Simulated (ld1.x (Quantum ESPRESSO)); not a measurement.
**Au: variants of one ultrasoft potential**

Aim: generate and test one potential in full, then change one design choice at a time and see what happens to hardness, ghosts and transferability.

The numbers are computed with ld1.x (Quantum ESPRESSO) 7.5 (LDA (PZ), scalar-relativistic, spin-unpolarised reference atom).

1 further run of the same task is left out (set aside as unsound or not needed).

## (1) Settings

Typed settings, in words:

* element: gold (Au, Z = 79)
* type: ultrasoft
* frozen core: [Xe]
* valence charge: 25
* reference configuration: 4f14 5d10 6s0.5 6p0.5
* partial waves: 6s (bound): rcut 2.15, rcutus 2.40 bohr; 6s channel at -0.15 Ry: rcut 2.15, rcutus 2.40 bohr; 6p (bound): rcut 1.90, rcutus 2.55 bohr; 6p channel at 4.05 Ry: rcut 1.90, rcutus 2.55 bohr; 5d (bound): rcut 1.80, rcutus 1.95 bohr; 5d channel at 4.15 Ry: rcut 1.80, rcutus 1.95 bohr; 4f (bound): rcut 0.70, rcutus 0.85 bohr; 4f channel at -2.15 Ry: rcut 0.70, rcutus 0.85 bohr
* local potential: all-electron potential smoothed inside 2.50 bohr (lloc = -1)
* core correction: not asked for
* augmentation charge: built from norm-conserving waves at rcut, not smoothed further

## (2) The first potential

The input, Au.in:

```
 &input
   title='Au', zed=79., rel=1, dft='PZ', iswitch=3,
   config='[Xe] 4f14 5d10 6s0.5 6p0.5',
   nld=4, rlderiv=2.75, eminld=-8.0, emaxld=5.0, deld=0.04
 /
 &inputp
   pseudotype=3, tm=.true., lloc=-1, rcloc=2.50,
   nlcc=.false.,
   file_pseudopw='Au.UPF', file_wfcaegen='ae.wfc', file_wfcncgen='nc.wfc', file_beta='beta', file_chi='chi', file_wfcusgen='us.wfc'
 /
8
6S  1  0   0.50   0.00  2.15  2.40  0.0
6S  1  0   0.00  -0.15  2.15  2.40  0.0
6P  2  1   0.50   0.00  1.90  2.55  0.0
6P  2  1   0.00   4.05  1.90  2.55  0.0
5D  3  2  10.00   0.00  1.80  1.95  0.0
5D  3  2   0.00   4.15  1.80  1.95  0.0
4F  4  3  14.00   0.00  0.70  0.85  0.0
4F  4  3   0.00  -2.15  0.70  0.85  0.0
 &test
   configts(1)='4f14 5d10 6s0.5 6p0.5'
 /
```

Run with:

```console
$ ld1.x < Au.in > Au.out
```

The output, Au.out (without the banner and most projector matrices):

```text
     Program LD1 v.7.5
     --------------------------- All-electron run ----------------------------

     Au
     scalar relativistic calculation

     atomic number is 79.00
     dft =PZ   lsd =0 sic =0 latt =0  beta=0.20 tr2=1.0E-14
     Exchange-correlation= PZ
                           (   1   1   0   0   0   0   0)
     mesh =1279 r(mesh) = 100.03820 a.u. xmin = -7.00 dx = 0.01250
     1 Ry =  13.60569312 eV, c = 137.03599908

     n l     nl                  e(Ry)          e(Ha)          e(eV)
     1 0     1S 1( 2.00)     -5933.1630     -2966.5815    -80724.7954
     2 0     2S 1( 2.00)     -1046.9989      -523.4994    -14245.1451
     2 1     2P 1( 6.00)      -905.3951      -452.6975    -12318.5278
     3 0     3S 1( 2.00)      -247.1575      -123.5787     -3362.7485
     3 1     3P 1( 6.00)      -206.0965      -103.0482     -2804.0857
     4 0     4S 1( 2.00)       -53.6623       -26.8312      -730.1128
     4 1     4P 1( 6.00)       -40.1958       -20.0979      -546.8917
     3 2     3D 1(10.00)      -162.1903       -81.0952     -2206.7121
     5 0     5S 1( 2.00)        -8.0788        -4.0394      -109.9174
     5 1     5P 1( 6.00)        -4.4988        -2.2494       -61.2097
     4 2     4D 1(10.00)       -24.0343       -12.0171      -327.0032
     4 3     4F 1(14.00)        -6.0797        -3.0398       -82.7184
     5 2     5D 1(10.00)        -0.6042        -0.3021        -8.2208
     6 0     6S 1( 0.50)        -0.5099        -0.2549        -6.9372
     6 1     6P 1( 0.50)        -0.1133        -0.0567        -1.5416

     final scf error:  2.6E-15 reached in  35 iterations

     Etot =  -38002.546523 Ry,  -19001.273261 Ha, -517050.985881 eV

     Ekin =   42520.621844 Ry,   21260.310922 Ha,  578522.532203 eV
     Encl =  -94583.696640 Ry,  -47291.848320 Ha,-1286876.750924 eV
     Eh   =   14764.054812 Ry,    7382.027406 Ha,  200875.199019 eV
     Exc  =    -703.526538 Ry,    -351.763269 Ha,   -9571.966179 eV

     normalization and overlap integrals

     s(1S/1S) =  1.000000  <r> =   0.0169  <r2> =    0.0004  r(max) =   0.0104
     s(2S/2S) =  1.000000  <r> =   0.0712  <r2> =    0.0060  r(max) =   0.0604
     s(2P/2P) =  1.000000  <r> =   0.0643  <r2> =    0.0050  r(max) =   0.0501
     s(3S/3S) =  1.000000  <r> =   0.1840  <r2> =    0.0387  r(max) =   0.1704
     s(3P/3P) =  1.000000  <r> =   0.1852  <r2> =    0.0398  r(max) =   0.1683
     s(4S/4S) =  1.000000  <r> =   0.4073  <r2> =    0.1872  r(max) =   0.3841
     s(4P/4P) =  1.000000  <r> =   0.4339  <r2> =    0.2140  r(max) =   0.4038
     s(3D/3D) =  1.000000  <r> =   0.1677  <r2> =    0.0329  r(max) =   0.1378
     s(5S/5S) =  1.000000  <r> =   0.9258  <r2> =    0.9623  r(max) =   0.8441
     s(5P/5P) =  1.000000  <r> =   1.0720  <r2> =    1.3018  r(max) =   0.9565
     s(4D/4D) =  1.000000  <r> =   0.4586  <r2> =    0.2431  r(max) =   0.4088
     s(4F/4F) =  1.000000  <r> =   0.4987  <r2> =    0.3016  r(max) =   0.3746
     s(5D/5D) =  1.000000  <r> =   1.6088  <r2> =    3.1287  r(max) =   1.2129
     s(6S/6S) =  1.000000  <r> =   2.7973  <r2> =    9.0051  r(max) =   2.2946
     s(6P/6P) =  1.000000  <r> =   4.6392  <r2> =   25.8373  r(max) =   3.4231

     ------------------------ End of All-electron run ------------------------

     --------------------- Generating US pseudopotential ---------------------

      Generating local potential from pseudized AE potential:
      Matching radius rcloc =   2.5000

      Local pseudo, rcloc= 2.473 Estimated cut-off energy=     4.09 Ry

      Wfc   6S  rcut= 2.129  Using Troullier-Martins method
      Wfc-us  6S rcutus= 2.412  Estimated cut-off energy=     7.78 Ry

      Wfc   6S  rcut= 2.129  Using Troullier-Martins method
      Wfc-us  6S rcutus= 2.412  Estimated cut-off energy=     8.35 Ry

      Wfc   6P  rcut= 1.879  Using Troullier-Martins method
      Wfc-us  6P rcutus= 2.536  Estimated cut-off energy=    11.04 Ry

      Wfc   6P  rcut= 1.879  Using Troullier-Martins method
      Wfc-us  6P rcutus= 2.536  Estimated cut-off energy=    20.19 Ry

      Wfc   5D  rcut= 1.787  Using Troullier-Martins method
      Wfc-us  5D rcutus= 1.926  Estimated cut-off energy=    31.40 Ry

      Wfc   5D  rcut= 1.787  Using Troullier-Martins method
      Wfc-us  5D rcutus= 1.926  Estimated cut-off energy=    26.55 Ry

      Wfc   4F  rcut= 0.709  Using Troullier-Martins method
      Wfc-us  4F rcutus= 0.844  Estimated cut-off energy=   226.86 Ry

      Wfc   4F  rcut= 0.709  Using Troullier-Martins method
      Wfc-us  4F rcutus= 0.844  Estimated cut-off energy=   341.55 Ry

     ------------------- End of pseudopotential generation -------------------

     [... the all-electron block is printed once more ...]


     Computing logarithmic derivative in   2.75061
     Computing logarithmic derivative in   2.75061
     Computing the partial wave expansion
     R is outside the sphere for l=    0 j= 0.00
     R is outside the sphere for l=    0 j= 0.00
     R is outside the sphere for l=    1 j= 0.00
     R is outside the sphere for l=    1 j= 0.00
     R is outside the sphere for l=    2 j= 0.00
     R is outside the sphere for l=    2 j= 0.00
     R is outside the sphere for l=    3 j= 0.00
     R is outside the sphere for l=    3 j= 0.00

     ---------------------- Testing the pseudopotential ----------------------

     Au
     scalar relativistic calculation

     atomic number is 79.00   valence charge is 25.00
     dft =PZ   lsd =0 sic =0 latt =0  beta=0.20 tr2=1.0E-14
     mesh =1279 r(mesh) = 100.03820 xmin = -7.00 dx = 0.01250

     n l     nl             e AE (Ry)        e PS (Ry)    De AE-PS (Ry)
     4 3     4F   1(14.00)       -6.07969       -6.07969       -0.00000
     3 2     5D   1(10.00)       -0.60422       -0.60422        0.00000
     1 0     6S   1( 0.50)       -0.50988       -0.50988        0.00000
     2 1     6P   1( 0.50)       -0.11330       -0.11330       -0.00000

     eps = 2.0E-16  iter =  4

     Etot =  -38002.546523 Ry,  -19001.273261 Ha, -517050.985881 eV
     Etotps =  -700.171758 Ry,    -350.085879 Ha,   -9526.322071 eV

     Ekin =     285.441963 Ry,     142.720982 Ha,    3883.635757 eV
     Encl =   -1294.687341 Ry,    -647.343671 Ha,  -17615.118653 eV
     Ehrt =     626.851506 Ry,     313.425753 Ha,    8528.749219 eV
     Ecxc =     -56.932269 Ry,     -28.466135 Ha,    -774.602987 eV
     Epseu=    -260.845616 Ry,    -130.422808 Ha,   -3548.985408 eV

     ---------------------- End of pseudopotential test ----------------------
```

Run time: 5.3 s. Hardware: 1 thread, shared host. This counts the later configuration tests of the new file too.

All-electron and pseudo partial waves u(r) = r·R(r), from the program's wave files:

```
r (bohr)   4f AE   4f PS
   0.128  0.4309  0.0129
   0.255  1.2265  0.1585
   0.382  1.4526  0.5206
   0.510  1.2990  0.8888
   0.638  1.0349  0.9655
   0.765  0.7814  0.7812
   0.893  0.5712  0.5712
   1.020  0.4115  0.4115
   1.148  0.2929  0.2929
   1.275  0.2080  0.2080
   1.402  0.1475  0.1475
   1.530  0.1042  0.1042
   1.658  0.0737  0.0737
   1.785  0.0523  0.0523
   1.912  0.0372  0.0372
   2.040  0.0264  0.0264
   2.168  0.0188  0.0188
   2.295  0.0134  0.0134
   2.422  0.0096  0.0096
   2.550  0.0069  0.0069
   2.678  0.0049  0.0049
   2.805  0.0035  0.0035
   2.932  0.0026  0.0026
   3.060  0.0018  0.0018
   3.188  0.0013  0.0013
   3.315  0.0010  0.0010
```

## (3) Transferability test

The input, Au.test.in:

```
 &input
   title='Au', zed=79., rel=1, dft='PZ', iswitch=2,
   config='[Xe] 4f14 5d10 6s0.5 6p0.5'
 /
 &test
   file_pseudo='Au.UPF', nconf=10,
   configts(1)='4f14 5d10 6s0.5 6p0.5',
   configts(2)='4f14 5d10 6s1 6p0',
   configts(3)='4f14 5d10 6s0 6p0',
   configts(4)='4f14 5d9 6s0 6p0',
   configts(5)='4f14 5d10 6s0.5 6p0',
   configts(6)='4f14 5d9 6s1 6p1',
   configts(7)='4f14 5d7 6s0 6p0',
   configts(8)='4f14 5d9 6s2 6p0',
   configts(9)='4f14 5d10 6s0.5 6p0.5', lsdts(9)=1,
   configts(10)='4f14 5d10 6s1 6p0', lsdts(10)=1
 /
```

Run with:

```console
$ ld1.x < Au.test.in > Au.test.out
```

Au.test.out, the pseudopotential blocks, each with the warnings that came before it:

```text
     ---------------------- Testing the pseudopotential ----------------------

     Au
     scalar relativistic calculation

     atomic number is 79.00   valence charge is 25.00
     dft =PZ   lsd =0 sic =0 latt =0  beta=0.20 tr2=1.0E-14
     mesh =1279 r(mesh) = 100.03820 xmin = -7.00 dx = 0.01250

     n l     nl             e AE (Ry)        e PS (Ry)    De AE-PS (Ry)
     4 3     4F   1(14.00)       -6.07969       -6.07969       -0.00000
     3 2     5D   1(10.00)       -0.60422       -0.60422        0.00000
     1 0     6S   1( 0.50)       -0.50988       -0.50988        0.00000
     2 1     6P   1( 0.50)       -0.11330       -0.11330       -0.00000

     eps = 3.1E-16  iter =  4

     Etot =  -38002.546523 Ry,  -19001.273261 Ha, -517050.985881 eV
     Etotps =  -700.171758 Ry,    -350.085879 Ha,   -9526.322073 eV

     Ekin =     285.441963 Ry,     142.720982 Ha,    3883.635756 eV
     Encl =   -1294.687341 Ry,    -647.343671 Ha,  -17615.118654 eV
     Ehrt =     626.851506 Ry,     313.425753 Ha,    8528.749220 eV
     Ecxc =     -56.932269 Ry,     -28.466135 Ha,    -774.602987 eV
     Epseu=    -260.845616 Ry,    -130.422808 Ha,   -3548.985408 eV

     ---------------------- End of pseudopotential test ----------------------

     BEWARE! Errors in PS-KS equations
     Warning: n=1, l=0 expected 0 nodes, found 2
     Warning: n=2, l=1 expected 0 nodes, found 5
     Warning: n=3, l=2 expected 0 nodes, found 1
     ---------------------- Testing the pseudopotential ----------------------

     Au
     [...]
     n l     nl             e AE (Ry)        e PS (Ry)    De AE-PS (Ry)
     4 3     4F   1(14.00)       -5.99699       -5.99699        0.00000
     3 2     5D   1(10.00)       -0.52309       -0.52468        0.00159
     1 0     6S   1( 1.00)       -0.44762       -0.44777        0.00015
     2 1     6P   1( 0.00)       -0.06516       -0.06516        0.00000

     eps = 1.3E-20  iter =  4

     Etot =  -38002.740594 Ry,  -19001.370297 Ha, -517053.626358 eV
     Etotps =   -89.652414 Ry,     -44.826207 Ha,   -1219.783232 eV
     dEtot_ae =      -0.194071 Ry
     dEtot_ps =     610.519344 Ry,   Delta E=    -610.713416 Ry

     [...]
     ---------------------- End of pseudopotential test ----------------------

     BEWARE! Errors in PS-KS equations
     ---------------------- Testing the pseudopotential ----------------------

     Au
     [...]
     n l     nl             e AE (Ry)        e PS (Ry)    De AE-PS (Ry)
     4 3     4F   1(14.00)       -6.62374       -6.61463       -0.00911  !
     3 2     5D   1(10.00)       -1.14806       -1.15153        0.00348
     1 0     6S   1( 0.00)       -0.99979       -0.99979        0.00000
     2 1     6P   1( 0.00)       -0.50634       -0.50634        0.00000

     eps = 5.4E-15  iter = 42

     Etot =  -38002.022189 Ry,  -19001.011095 Ha, -517043.851962 eV
     Etotps =  -104.120151 Ry,     -52.060075 Ha,   -1416.626816 eV
     dEtot_ae =       0.524333 Ry
     dEtot_ps =     596.051608 Ry,   Delta E=    -595.527274 Ry

     [...]
     ---------------------- End of pseudopotential test ----------------------

     BEWARE! Errors in PS-KS equations
     ---------------------- Testing the pseudopotential ----------------------

     Au
     [...]
     n l     nl             e AE (Ry)        e PS (Ry)    De AE-PS (Ry)
     4 3     4F   1(14.00)       -7.59757       -7.59757        0.00000
     3 2     5D   1( 9.00)       -2.03052       -2.07992        0.04940  !
     1 0     6S   1( 0.00)       -1.70315       -1.70315        0.00000
     2 1     6P   1( 0.00)       -1.08926       -1.08926        0.00000

     eps = 2.8E-20  iter =  4

     Etot =  -38000.441906 Ry,  -19000.220953 Ha, -517022.351110 eV
     Etotps =  -125.085333 Ry,     -62.542666 Ha,   -1701.872651 eV
     dEtot_ae =       2.104617 Ry
     dEtot_ps =     575.086425 Ry,   Delta E=    -572.981809 Ry

     [...]
     ---------------------- End of pseudopotential test ----------------------

     BEWARE! Errors in PS-KS equations
     ---------------------- Testing the pseudopotential ----------------------

     Au
     [...]
     n l     nl             e AE (Ry)        e PS (Ry)    De AE-PS (Ry)
     4 3     4F   1(14.00)       -6.29912       -6.29866       -0.00046
     3 2     5D   1(10.00)       -0.82550       -0.82884        0.00334
     1 0     6S   1( 0.50)       -0.71616       -0.71843        0.00227
     2 1     6P   1( 0.00)       -0.27471       -0.27471        0.00000

     eps = 4.8E-16  iter = 23

     Etot =  -38002.450479 Ry,  -19001.225240 Ha, -517049.679143 eV
     Etotps =   -96.828776 Ry,     -48.414388 Ha,   -1317.422610 eV
     dEtot_ae =       0.096043 Ry
     dEtot_ps =     603.342982 Ry,   Delta E=    -603.246939 Ry

     [...]
     ---------------------- End of pseudopotential test ----------------------

     BEWARE! Errors in PS-KS equations
     ---------------------- Testing the pseudopotential ----------------------

     Au
     [...]
     n l     nl             e AE (Ry)        e PS (Ry)    De AE-PS (Ry)
     4 3     4F   1(14.00)       -6.36979       -6.36979        0.00000
     3 2     5D   1( 9.00)       -0.81985       -0.86235        0.04251  !
     1 0     6S   1( 1.00)       -0.61980       -0.62700        0.00720  !
     2 1     6P   1( 1.00)       -0.16832       -0.17242        0.00411

     eps = 4.6E-21  iter =  4

     Etot =  -38002.188061 Ry,  -19001.094031 Ha, -517046.108761 eV
     Etotps =   -97.737700 Ry,     -48.868850 Ha,   -1329.789147 eV
     dEtot_ae =       0.358462 Ry
     dEtot_ps =     602.434058 Ry,   Delta E=    -602.075597 Ry

     [...]
     ---------------------- End of pseudopotential test ----------------------

     BEWARE! Errors in PS-KS equations
     ---------------------- Testing the pseudopotential ----------------------

     Au
     [...]
     n l     nl             e AE (Ry)        e PS (Ry)    De AE-PS (Ry)
     4 3     4F   1(14.00)       -9.88677       -9.88677        0.00000
     3 2     5D   1( 7.00)       -4.06235       -4.20197        0.13962  !
     1 0     6S   1( 0.00)       -3.30844       -3.30844        0.00000
     2 1     6P   1( 0.00)       -2.48037       -2.48037        0.00000

     eps = 1.0E-21  iter =  4

     Etot =  -37994.402857 Ry,  -18997.201428 Ha, -516940.185657 eV
     Etotps =  -167.828522 Ry,     -83.914261 Ha,   -2283.423365 eV
     dEtot_ae =       8.143666 Ry
     dEtot_ps =     532.343236 Ry,   Delta E=    -524.199570 Ry

     [...]
     ---------------------- End of pseudopotential test ----------------------

     BEWARE! Errors in PS-KS equations
     ---------------------- Testing the pseudopotential ----------------------

     Au
     [...]
     n l     nl             e AE (Ry)        e PS (Ry)    De AE-PS (Ry)
     4 3     4F   1(14.00)       -6.21649       -6.21649        0.00000
     3 2     5D   1( 9.00)       -0.67311       -0.71830        0.04520  !
     1 0     6S   1( 2.00)       -0.51174       -0.51916        0.00742  !
     2 1     6P   1( 0.00)       -0.09155       -0.09155        0.00000

     eps = 4.2E-22  iter =  4

     Etot =  -38002.622901 Ry,  -19001.311451 Ha, -517052.025067 eV
     Etotps =   -94.533968 Ry,     -47.266984 Ha,   -1286.200165 eV
     dEtot_ae =      -0.076379 Ry
     dEtot_ps =     605.637790 Ry,   Delta E=    -605.714168 Ry

     [...]
     ---------------------- End of pseudopotential test ----------------------
```

9 tests gave no usable energy difference (4f14 5d10 6s1 6p0; 4f14 5d10 6s0 6p0; 4f14 5d9 6s0 6p0; 4f14 5d10 6s0.5 6p0; others); the test run stopped with "negative rho".

## (4) Does it scatter like the atom?

Taken from the files of the generation run. The phase is arctan(r·u′/u) with u = r·R, unwrapped, with energies in Ry. A pole is an energy at which the radial function vanishes at the test radius. The pseudo phase is shifted by a multiple of π to meet the all-electron one at the reference energy. Levels narrower than the energy grid can be missing from the poles. n/a: a narrow level or a reset projector energy made the automatic matching unsafe. The last column is the largest difference on the grid between −1 and +1 Ry.

```tsv
channel	radius (bohr)	reference (Ry)	poles AE	poles PS	window around the reference with phases within 0.05 rad (Ry)	largest difference near zero (rad)
s	2.75	-0.51	1.03	1.03, 4.42	below 4.0	0.000
p	2.75	-0.11	2.58	2.59	n/a	n/a
d	2.75	-0.60	-0.35	-0.34	below 0.6	0.069
f	2.75	-6.08	3.37	3.56	n/a	n/a
```

Phases (rad) along the scan:

```
E (Ry)    d AE    d PS    p AE    p PS
 -8.00   1.442   1.442   1.437  -1.704
 -7.52   1.438   1.438   1.432  -1.708
 -7.04   1.434   1.434   1.427  -1.713
 -6.56   1.429   1.429   1.421  -1.718
 -6.08   1.423   1.423   1.413  -1.724
 -5.60   1.417   1.417   1.405  -1.732
 -5.12   1.410   1.410   1.392  -1.740
 -4.64   1.401   1.402   1.344  -1.749
 -4.16   1.391   1.393  -1.743  -1.760
 -3.68   1.379   1.381  -1.766  -1.774
 -3.20   1.364   1.366  -1.786  -1.791
 -2.72   1.345   1.347  -1.809  -1.813
 -2.24   1.316   1.321  -1.839  -1.842
 -1.76   1.270   1.277  -1.882  -1.883
 -1.28   1.165   1.176  -1.947  -1.949
 -0.80   0.331   0.360  -2.066  -2.067
 -0.32  -1.589  -1.581  -2.334  -2.334
  0.16  -1.765  -1.742  -3.111  -3.112
  0.64  -1.875  -1.828  -4.071  -4.073
  1.12  -2.021  -1.916  -4.426  -4.428
  1.60  -2.321  -2.041  -4.573  -4.574
  2.08  -3.128  -2.269  -4.655  -4.655
  2.56  -4.031  -2.763  -4.710  -4.710
  3.04  -4.373  -3.571  -4.754  -4.753
  3.52  -4.519  -4.096  -4.794  -4.793
  4.00  -4.600  -4.332  -4.837  -4.837
  4.48  -4.653  -4.455  -4.888  -4.894
  4.96  -4.693  -4.529  -4.960  -4.995
```

## (5) Cutoff and ghost test in a Bessel basis

A separate test, outside the generator: the pseudo-atom's Hamiltonian at the reference potential is diagonalised in spherical Bessel functions j_l(qr) that vanish at 20 bohr, with q² up to the cutoff.

Even at 400 Ry an occupied level stays 644 mRy from its reference, so no cutoffs are read; the levels have long settled, so the basis size isn't the cause: the level found isn't the valence state, or the test fails for this file. The ghost test is not conclusive.

(Part 1 of 2 ends here.)
